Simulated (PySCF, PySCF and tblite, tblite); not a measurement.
# C₈H₉NSi: telling isomers apart by computed NMR, part 3 of 4

PySCF and tblite. Atoms count from 0. The steps go on from the part before.

## Step 14: GFN2-xTB relaxation, isomer E, conformer 1

The job: settings as JSON, then the geometry in Å.

```
{"job": {"xc": "GFN2-xTB", "basis": "xTB", "kind": "relax"}, "charge": 0, "multiplicity": 1}
C     -1.791600     1.501200     0.464800
C     -0.485500     0.805300     0.251400
C      0.707100     1.512800     0.546600
C      1.953800     0.940500     0.369700
C      2.056100    -0.382700    -0.065700
C      3.341300    -0.985400    -0.246700
N      4.390000    -1.471700    -0.386700
C      0.901700    -1.103900    -0.354500
C     -0.383500    -0.540000    -0.197500
Si    -1.897300    -1.609400    -0.609000
H     -2.404400     0.979200     1.214300
H     -1.661100     2.526200     0.826100
H     -2.356800     1.568100    -0.467700
H      0.647700     2.544200     0.894600
H      2.843800     1.521500     0.607000
H      0.996100    -2.135500    -0.699000
H     -2.744600    -1.748100     0.597100
H     -2.679900    -0.965700    -1.694000
H     -1.442500    -2.947300    -1.058300
```

The program printed:

```text
step      E/eV     max force
  0    -716.14045    2.189
  1    -716.10197    5.738
  2    -716.19646    0.646
  3    -716.21040    0.466
  4    -716.22156    0.218
  5    -716.23246    0.204
  6    -716.23474    0.124
  7    -716.23864    0.130
  8    -716.24082    0.160
  9    -716.24305    0.108
 10    -716.24439    0.113
 11    -716.24542    0.110
 12    -716.24615    0.092
 13    -716.24680    0.068
 14    -716.24746    0.067
 15    -716.24824    0.068
 16    -716.24912    0.070
 17    -716.24990    0.061
 18    -716.25037    0.050
 19    -716.25067    0.040
 20    -716.25067    0.040
 21    -716.25079    0.063
 22    -716.25102    0.123
 23    -716.25120    0.035
 24    -716.25129    0.042
 25    -716.25143    0.027
 26    -716.25150    0.025
 27    -716.25156    0.022
 28    -716.25163    0.024
 29    -716.25171    0.023
 30    -716.25181    0.034
 31    -716.25190    0.029
 32    -716.25197    0.026
 33    -716.25201    0.018
 34    -716.25206    0.016
 35    -716.25209    0.017
 36    -716.25212    0.012
 37    -716.25213    0.010
 38    -716.25215    0.010
 39    -716.25217    0.011
 40    -716.25219    0.009
 41    -716.25220    0.006
 42    -716.25220    0.006
 43    -716.25221    0.006
 44    -716.25221    0.006
 45    -716.25221    0.005
 46    -716.25222    0.005
 47    -716.25222    0.005
 48    -716.25222    0.004
 49    -716.25223    0.003
```

The energy fell by 0.112 eV, and the atoms moved 0.06 Å (root mean square).

## Step 15: Shieldings, isomer E, conformer 1: PBE0/pcSseg-1

The job: settings as JSON, then the geometry in Å.

```
{"job": {"xc": "PBE0", "basis": "pcSseg-1", "kind": "nmr", "pop": false}, "charge": 0, "multiplicity": 1}
C     -1.786517     1.446589     0.447586
C     -0.452001     0.796902     0.261604
C      0.707403     1.512042     0.540526
C      1.955953     0.945668     0.380636
C      2.052503    -0.369972    -0.069604
C      3.317041    -0.975034    -0.242349
N      4.341144    -1.471544    -0.384560
C      0.892437    -1.090516    -0.350459
C     -0.364698    -0.526081    -0.191750
Si    -1.899257    -1.556806    -0.591270
H     -2.383866     0.889051     1.167512
H     -1.676286     2.468012     0.804287
H     -2.335440     1.463706    -0.492844
H      0.631060     2.532290     0.889724
H      2.851811     1.507963     0.599371
H      0.985072    -2.109582    -0.698799
H     -2.727872    -1.677317     0.611541
H     -2.660861    -0.897360    -1.655697
H     -1.457431    -2.878759    -1.032919
```

The program printed:

```text
coarse grid: 16960 points
cycle   1  E = -653.7648229485  dE =  1.572e+00  |g| = 4.781e-01  |ddm| = 4.433e+00
cycle   2  E = -653.6473648247  dE =  1.175e-01  |g| = 8.894e-01  |ddm| = 1.400e+00
cycle   3  E = -653.8170786232  dE = -1.697e-01  |g| = 1.677e-01  |ddm| = 8.979e-01
cycle   4  E = -653.8235539636  dE = -6.475e-03  |g| = 4.031e-02  |ddm| = 1.890e-01
cycle   5  E = -653.8239264363  dE = -3.725e-04  |g| = 1.263e-02  |ddm| = 6.197e-02
cycle   6  E = -653.8239647867  dE = -3.835e-05  |g| = 3.177e-03  |ddm| = 1.549e-02
cycle   7  E = -653.8239671183  dE = -2.332e-06  |g| = 1.326e-03  |ddm| = 4.946e-03
final grid: 160936 points
cycle   8  E = -653.8810729377  dE = -3.587e-05  |g| = 7.420e-03  |ddm| = 5.139e-02
cycle   9  E = -653.8810670170  dE =  5.921e-06  |g| = 8.751e-03  |ddm| = 1.928e-02
cycle  10  E = -653.8810871183  dE = -2.010e-05  |g| = 1.711e-03  |ddm| = 1.119e-02
cycle  11  E = -653.8810879148  dE = -7.966e-07  |g| = 3.879e-04  |ddm| = 2.214e-03
cycle  12  E = -653.8810879430  dE = -2.815e-08  |g| = 2.018e-04  |ddm| = 5.026e-04
cycle  13  E = -653.8810879510  dE = -8.025e-09  |g| = 6.740e-05  |ddm| = 2.051e-04
cycle  14  E = -653.8810879520  dE = -9.793e-10  |g| = 1.377e-05  |ddm| = 6.056e-05
converged SCF energy = -653.8810879520

GIAO shielding tensors (ppm)
atom      isotropic    diamagn.    paramagn.     s11        s22        s33       span
  0 C      161.424     247.248     -85.824    142.624    155.928    185.719     43.095
  1 C       31.993     260.225    -228.232    -75.957     -3.722    175.658    251.615
  2 C       52.416     252.337    -199.921    -52.350     48.650    160.948    213.297
  3 C       44.983     249.541    -204.558    -63.835     26.922    171.863    235.698
  4 C       72.586     258.833    -186.248    -30.061     74.633    173.184    203.245
  5 C       62.420     257.364    -194.943    -60.868    -44.723    292.852    353.720
  6 N      -48.091     340.882    -388.973   -202.574   -177.482    235.784    438.358
  7 C       38.795     250.020    -211.225    -74.245     30.135    160.496    234.740
  8 C       50.032     258.711    -208.679    -42.009      7.169    184.936    226.944
  9 Si     420.803     882.021    -461.218    374.841    426.533    461.034     86.193
 10 H       28.992      29.465      -0.473     24.126     28.752     34.097      9.971
 11 H       29.332      29.553      -0.221     24.099     28.758     35.140     11.041
 12 H       28.992      29.457      -0.465     24.136     28.738     34.103      9.967
 13 H       24.136      32.275      -8.140     20.374     23.722     28.312      7.937
 14 H       23.794      30.130      -6.336     20.374     23.416     27.592      7.218
 15 H       23.555      32.798      -9.243     19.197     22.030     29.439     10.242
 16 H       27.108      29.395      -2.287     23.348     26.053     31.924      8.576
 17 H       27.109      29.393      -2.284     23.353     26.046     31.929      8.576
 18 H       27.332      29.379      -2.046     23.145     26.623     32.228      9.083
```

It took 37 s on 1 thread of Arm Neoverse V1, shared host; peak memory 1 GiB.

Key values: HOMO -7.59 eV, LUMO -1.58 eV; dipole 5.07 D.

## Step 16: Averages, isomer E: properties at PBE0/pcSseg-1

The job: settings as JSON, then the geometry in Å.

```
{"job": {"study": "conf", "smiles": "Cc1ccc(C#N)cc1[SiH3]", "search": {"seed": 1582, "n_embed": 45, "ff_keep": 10, "window": 2.5, "nmax": 2, "temps": [250, 298.15, 350], "t_ref": 298.15, "order": 0.002}, "level": {"nmr": {"xc": "PBE0", "basis": "pcSseg-1"}}, "kind": "conf"}, "charge": 0, "multiplicity": 1}
C     -1.786517     1.446589     0.447586
C     -0.452001     0.796902     0.261604
C      0.707403     1.512042     0.540526
C      1.955953     0.945668     0.380636
C      2.052503    -0.369972    -0.069604
C      3.317041    -0.975034    -0.242349
N      4.341144    -1.471544    -0.384560
C      0.892437    -1.090516    -0.350459
C     -0.364698    -0.526081    -0.191750
Si    -1.899257    -1.556806    -0.591270
H     -2.383866     0.889051     1.167512
H     -1.676286     2.468012     0.804287
H     -2.335440     1.463706    -0.492844
H      0.631060     2.532290     0.889724
H      2.851811     1.507963     0.599371
H      0.985072    -2.109582    -0.698799
H     -2.727872    -1.677317     0.611541
H     -2.660861    -0.897360    -1.655697
H     -1.457431    -2.878759    -1.032919
```

The program printed:

```text
conformer  sym    E(xTB)   E(DFT)   G(298.15 K)  weight  dipole/D
    1     Cs      0.000    0.000    0.000   1.0000    5.074

mean shielding (ppm) by class
class atoms           250 K   298.15 K      350 K
  0 C  0            161.424    161.424    161.424
  1 C  1             31.993     31.993     31.993
  2 C  2             52.416     52.416     52.416
  3 C  3             44.983     44.983     44.983
  4 C  4             72.585     72.585     72.585
  5 C  5              62.42      62.42      62.42
  6 N  6            -48.091    -48.091    -48.091
  7 C  7             38.795     38.795     38.795
  8 C  8             50.032     50.032     50.032
  9 Si 9            420.803    420.803    420.803
 10 H  10,11,12      29.105     29.105     29.105
 11 H  13            24.136     24.136     24.136
 12 H  14            23.794     23.794     23.794
 13 H  15            23.555     23.555     23.555
 14 H  16,17,18      27.183     27.183     27.183
```

The search (ETKDG and KDG, MMFF94s, GFN2-xTB) embedded 45 structures, kept 1 distinct ones after the force field and 1 after xTB; 1 was carried on (window 2.5 kcal/mol at the search's own energies). Energies: PBE0/pcSseg-1 with D3(BJ).

The conformers at 298 K:

| no. | group | mirror pair | ΔE xTB | ΔE DFT | ΔG | weight (%) | μ (D) | A, B, C (GHz) |
| --- | --- | --- | --- | --- | --- | --- | --- | --- |
| 1 | Cs | no | 0.00 | 0.00 | 0.00 | 100.0 | 5.07 | 2.03, 0.76, 0.56 |

Energies in kcal/mol. ΔG holds xTB vibrations and rotation, symmetry numbers and mirror pairs.

Shifts against references run at the same level (¹H TMS 31.72, ¹⁵N NH3 267.7, ¹³C TMS 186.9, ²⁹Si TMS 349.2 ppm of shielding), by class of atoms, at 298 K:

| atoms | environment | average |
| --- | --- | --- |
| C1 | substituted aromatic carbon | 154.9 |
| C7 | aromatic CH | 148.1 |
| C3 | aromatic CH | 141.9 |
| C8 | substituted aromatic carbon | 136.9 |
| C2 | aromatic CH | 134.5 |
| C5 | nitrile carbon | 124.5 |
| C4 | substituted aromatic carbon | 114.3 |
| C0 | methyl carbon on an aromatic ring | 25.5 |
| H15 | hydrogen on an aromatic CH | 8.16 |
| H14 | hydrogen on an aromatic CH | 7.92 |
| H13 | hydrogen on an aromatic CH | 7.58 |
| H16, H17, H18 | hydrogen on a silicon bonded to C | 4.53 |
| H10, H11, H12 | hydrogen on a methyl carbon on an aromatic ring | 2.61 |
| N6 | nitrile nitrogen | 315.8 |
| Si9 | silicon bonded to C, 3 H | -71.6 |

Effective distances for nuclear Overhauser effects, ⟨r⁻⁶⟩^(−1/6) over all pairs of two classes (Å): H13···H14 2.46; H10···H13 2.70; H15···H16 3.03; H10···H16 3.24.

## Step 17: Shieldings, isomer E, conformer 1: OLYP/pcSseg-1

The job: settings as JSON, then the geometry in Å.

```
{"job": {"xc": "OLYP", "basis": "pcSseg-1", "grid": 1, "kind": "nmr", "pop": false}, "charge": 0, "multiplicity": 1}
C     -1.791008     1.447824     0.447661
C     -0.443897     0.803678     0.263993
C      0.713716     1.520502     0.543687
C      1.962960     0.944865     0.380713
C      2.064609    -0.372833    -0.070295
C      3.342114    -0.977431    -0.242438
N      4.374092    -1.467346    -0.382040
C      0.902314    -1.094599    -0.351814
C     -0.373707    -0.532822    -0.194447
Si    -1.910589    -1.549602    -0.588964
H     -2.385908     0.883782     1.170579
H     -1.697736     2.473139     0.805044
H     -2.337305     1.461294    -0.498933
H      0.641219     2.544704     0.894442
H      2.860425     1.511180     0.601147
H      1.001490    -2.118394    -0.701657
H     -2.753123    -1.684012     0.586557
H     -2.688117    -0.917375    -1.640405
H     -1.491353    -2.867305    -1.030292
```

The program printed:

```text
final grid: 75224 points
cycle   1  E = -654.2117469326  dE =  1.167e+00  |g| = 5.828e-01  |ddm| = 4.530e+00
cycle   2  E = -653.9542377183  dE =  2.575e-01  |g| = 1.197e+00  |ddm| = 1.958e+00
cycle   3  E = -654.2602670836  dE = -3.060e-01  |g| = 4.226e-01  |ddm| = 1.462e+00
cycle   4  E = -654.3029744717  dE = -4.271e-02  |g| = 5.974e-02  |ddm| = 4.171e-01
cycle   5  E = -654.3038078972  dE = -8.334e-04  |g| = 2.466e-02  |ddm| = 1.080e-01
cycle   6  E = -654.3039496887  dE = -1.418e-04  |g| = 1.085e-02  |ddm| = 3.941e-02
cycle   7  E = -654.3039790562  dE = -2.937e-05  |g| = 4.608e-03  |ddm| = 1.500e-02
cycle   8  E = -654.3039845723  dE = -5.516e-06  |g| = 1.281e-03  |ddm| = 5.633e-03
cycle   9  E = -654.3039849939  dE = -4.216e-07  |g| = 2.326e-04  |ddm| = 1.364e-03
cycle  10  E = -654.3039850070  dE = -1.311e-08  |g| = 9.027e-05  |ddm| = 3.562e-04
cycle  11  E = -654.3039850089  dE = -1.882e-09  |g| = 3.227e-05  |ddm| = 1.241e-04
cycle  12  E = -654.3039850092  dE = -2.594e-10  |g| = 1.034e-05  |ddm| = 4.720e-05
converged SCF energy = -654.3039850092

GIAO shielding tensors (ppm)
atom      isotropic    diamagn.    paramagn.     s11        s22        s33       span
  0 C      156.486     247.221     -90.735    137.378    150.825    181.256     43.878
  1 C       34.258     258.326    -224.068    -64.788     -0.899    168.460    233.247
  2 C       55.303     249.359    -194.056    -43.222     53.796    155.336    198.558
  3 C       48.524     246.820    -198.297    -51.970     32.002    165.538    217.509
  4 C       73.660     257.702    -184.042    -19.768     75.287    165.460    185.229
  5 C       64.178     257.934    -193.757    -53.907    -37.681    284.122    338.029
  6 N      -38.570     342.031    -380.600   -184.792   -167.117    236.199    420.990
  7 C       40.930     247.805    -206.875    -64.450     32.268    154.972    219.422
  8 C       50.938     256.771    -205.833    -36.695     12.058    177.452    214.147
  9 Si     422.941     883.426    -460.485    377.734    424.610    466.479     88.745
 10 H       28.922      29.558      -0.636     24.267     28.849     33.649      9.382
 11 H       29.411      29.624      -0.214     24.612     28.929     34.690     10.078
 12 H       28.921      29.549      -0.628     24.274     28.836     33.653      9.379
 13 H       24.195      32.473      -8.278     20.704     23.615     28.266      7.562
 14 H       23.985      30.410      -6.425     20.741     23.542     27.672      6.931
 15 H       23.650      33.047      -9.397     19.641     22.029     29.281      9.639
 16 H       27.412      29.940      -2.528     23.751     26.336     32.149      8.398
 17 H       27.412      29.938      -2.526     23.754     26.331     32.151      8.397
 18 H       27.643      29.899      -2.256     23.628     26.893     32.407      8.779
```

Wall time 41 s (1 thread of Arm Neoverse V1, shared host); peak memory 0.96 GiB.

This run: HOMO -6.40 eV, LUMO -2.19 eV; dipole 4.86 D.

## Step 18: The ensemble, isomer E: properties at OLYP/pcSseg-1

The job: settings as JSON, then the geometry in Å.

```
{"job": {"study": "conf", "smiles": "Cc1ccc(C#N)cc1[SiH3]", "search": {"seed": 1582, "n_embed": 45, "ff_keep": 10, "window": 2.5, "nmax": 2, "temps": [250, 298.15, 350], "t_ref": 298.15, "order": 0.002}, "level": {"nmr": {"xc": "OLYP", "basis": "pcSseg-1", "grid": 1}, "alter": {"geometry": "GFN1-xTB"}, "change": "OLYP/pcSseg-1; grid level 1; GFN1-xTB geometries"}, "kind": "conf"}, "charge": 0, "multiplicity": 1}
C     -1.791008     1.447824     0.447661
C     -0.443897     0.803678     0.263993
C      0.713716     1.520502     0.543687
C      1.962960     0.944865     0.380713
C      2.064609    -0.372833    -0.070295
C      3.342114    -0.977431    -0.242438
N      4.374092    -1.467346    -0.382040
C      0.902314    -1.094599    -0.351814
C     -0.373707    -0.532822    -0.194447
Si    -1.910589    -1.549602    -0.588964
H     -2.385908     0.883782     1.170579
H     -1.697736     2.473139     0.805044
H     -2.337305     1.461294    -0.498933
H      0.641219     2.544704     0.894442
H      2.860425     1.511180     0.601147
H      1.001490    -2.118394    -0.701657
H     -2.753123    -1.684012     0.586557
H     -2.688117    -0.917375    -1.640405
H     -1.491353    -2.867305    -1.030292
```

The program printed:

```text
conformer  sym    E(xTB)   E(DFT)   G(298.15 K)  weight  dipole/D
    1     Cs      0.000    0.000    0.000   1.0000    4.857

mean shielding (ppm) by class
class atoms           250 K   298.15 K      350 K
  0 C  0            156.486    156.486    156.486
  1 C  1             34.258     34.258     34.258
  2 C  2             55.303     55.303     55.303
  3 C  3             48.523     48.523     48.523
  4 C  4              73.66      73.66      73.66
  5 C  5             64.178     64.178     64.178
  6 N  6             -38.57     -38.57     -38.57
  7 C  7              40.93      40.93      40.93
  8 C  8             50.938     50.938     50.938
  9 Si 9            422.941    422.941    422.941
 10 H  10,11,12      29.084     29.084     29.084
 11 H  13            24.195     24.195     24.195
 12 H  14            23.985     23.985     23.985
 13 H  15             23.65      23.65      23.65
 14 H  16,17,18      27.489     27.489     27.489
```

Against the first level, at 298 K (shieldings, ppm; largest changes first):

| atoms | PBE0/pcSseg-1 | OLYP/pcSseg-1 | change |
| --- | --- | --- | --- |
| N6 | -48.1 | -38.6 | +9.5 |
| C0 | 161.4 | 156.5 | -4.9 |
| C3 | 45.0 | 48.5 | +3.5 |
| C2 | 52.4 | 55.3 | +2.9 |
| C1 | 32.0 | 34.3 | +2.3 |
| Si9 | 420.8 | 422.9 | +2.1 |
| C7 | 38.8 | 40.9 | +2.1 |
| C5 | 62.4 | 64.2 | +1.8 |
| C4 | 72.6 | 73.7 | +1.1 |
| C8 | 50.0 | 50.9 | +0.9 |

Weights: from PBE0/pcSseg-1 energies 1: 100 %; from OLYP/pcSseg-1 energies 1: 100 % (with a dispersion term where the level has one and the same thermal terms, so they don't follow from the SCF energies alone).

## Step 19: Shieldings, isomer C, conformer 1: LDA/pcSseg-1 in dichloromethane

The job: settings as JSON, then the geometry in Å.

```
{"job": {"xc": "LDA", "basis": "pcSseg-1", "solvent": "dichloromethane", "kind": "nmr", "pop": false}, "charge": 0, "multiplicity": 1}
C     -0.749905     2.036186     0.324819
C     -0.026356     0.752082     0.063142
C      1.325124     0.778101    -0.239172
C      2.022246    -0.403891    -0.486602
C      3.400673    -0.359128    -0.793597
N      4.519504    -0.323216    -1.042665
C      1.355939    -1.626655    -0.430231
C      0.009396    -1.642228    -0.128544
C     -0.704363    -0.472674     0.121639
Si    -2.547902    -0.576240     0.528142
H     -0.077067     2.886066     0.237671
H     -1.179223     2.034233     1.325512
H     -1.565987     2.165032    -0.384475
H      1.854272     1.719975    -0.286049
H      1.894644    -2.543073    -0.621581
H     -0.505266    -2.591376    -0.085393
H     -2.939678    -1.985362     0.505567
H     -2.785249    -0.010755     1.858977
H     -3.310605     0.172174    -0.474622
```

The program printed:

```text
coarse grid: 16960 points
cycle   1  E = -649.8005133159  dE =  1.201e+00  |g| = 6.165e-01  |ddm| = 4.593e+00
cycle   2  E = -649.6093045096  dE =  1.912e-01  |g| = 1.088e+00  |ddm| = 1.850e+00
cycle   3  E = -649.8650776742  dE = -2.558e-01  |g| = 3.836e-01  |ddm| = 1.303e+00
cycle   4  E = -649.8984428677  dE = -3.337e-02  |g| = 7.598e-02  |ddm| = 3.553e-01
cycle   5  E = -649.8996628388  dE = -1.220e-03  |g| = 2.962e-02  |ddm| = 1.138e-01
cycle   6  E = -649.8998779754  dE = -2.151e-04  |g| = 1.183e-02  |ddm| = 4.091e-02
cycle   7  E = -649.8999130048  dE = -3.503e-05  |g| = 3.323e-03  |ddm| = 1.337e-02
cycle   8  E = -649.8999155090  dE = -2.504e-06  |g| = 1.202e-03  |ddm| = 3.857e-03
final grid: 160936 points
cycle   9  E = -650.0025567089  dE = -5.550e-05  |g| = 4.735e-03  |ddm| = 5.798e-02
cycle  10  E = -650.0025478613  dE =  8.848e-06  |g| = 7.465e-03  |ddm| = 1.242e-02
cycle  11  E = -650.0025621788  dE = -1.432e-05  |g| = 1.309e-03  |ddm| = 8.048e-03
cycle  12  E = -650.0025626160  dE = -4.372e-07  |g| = 3.803e-04  |ddm| = 1.630e-03
cycle  13  E = -650.0025626464  dE = -3.041e-08  |g| = 2.122e-04  |ddm| = 4.958e-04
cycle  14  E = -650.0025626551  dE = -8.701e-09  |g| = 7.121e-05  |ddm| = 1.982e-04
cycle  15  E = -650.0025626561  dE = -9.954e-10  |g| = 2.379e-05  |ddm| = 6.794e-05
converged SCF energy = -650.0025626561

GIAO shielding tensors (ppm)
atom      isotropic    diamagn.    paramagn.     s11        s22        s33       span
  0 C      157.710     249.258     -91.548    137.631    150.679    184.821     47.189
  1 C       26.157     261.093    -234.936    -80.174    -12.426    171.070    251.243
  2 C       41.024     250.431    -209.407    -60.969     31.404    152.637    213.606
  3 C       65.104     262.080    -196.975    -35.775     67.757    163.331    199.106
  4 C       51.509     256.673    -205.164    -72.832    -54.893    282.253    355.086
  5 N      -39.593     344.429    -384.022   -184.491   -164.295    230.009    414.500
  6 C       44.393     249.583    -205.190    -63.143     23.494    172.827    235.970
  7 C       35.949     253.610    -217.661    -76.305     22.304    161.849    238.153
  8 C       34.125     257.490    -223.365    -56.024    -17.797    176.197    232.221
  9 Si     395.216     883.659    -488.444    340.178    399.810    445.659    105.480
 10 H       28.702      29.308      -0.606     23.436     28.354     34.316     10.880
 11 H       28.479      29.239      -0.760     23.714     28.154     33.569      9.855
 12 H       28.480      29.247      -0.766     23.709     28.167     33.564      9.856
 13 H       23.258      32.201      -8.943     19.344     21.784     28.646      9.302
 14 H       23.346      29.475      -6.129     19.921     22.915     27.201      7.281
 15 H       23.044      30.938      -7.894     18.810     22.379     27.943      9.133
 16 H       26.683      28.600      -1.917     22.694     25.747     31.610      8.916
 17 H       26.391      28.794      -2.403     22.591     25.456     31.126      8.535
 18 H       26.391      28.796      -2.405     22.585     25.467     31.120      8.535
```

Run time: 21 s. Hardware: 1 thread of Arm Neoverse V1, shared host; peak memory 0.93 GiB.

In short: HOMO -6.76 eV, LUMO -2.74 eV; dipole 5.80 D.

(Continued in part 4 of 4.)
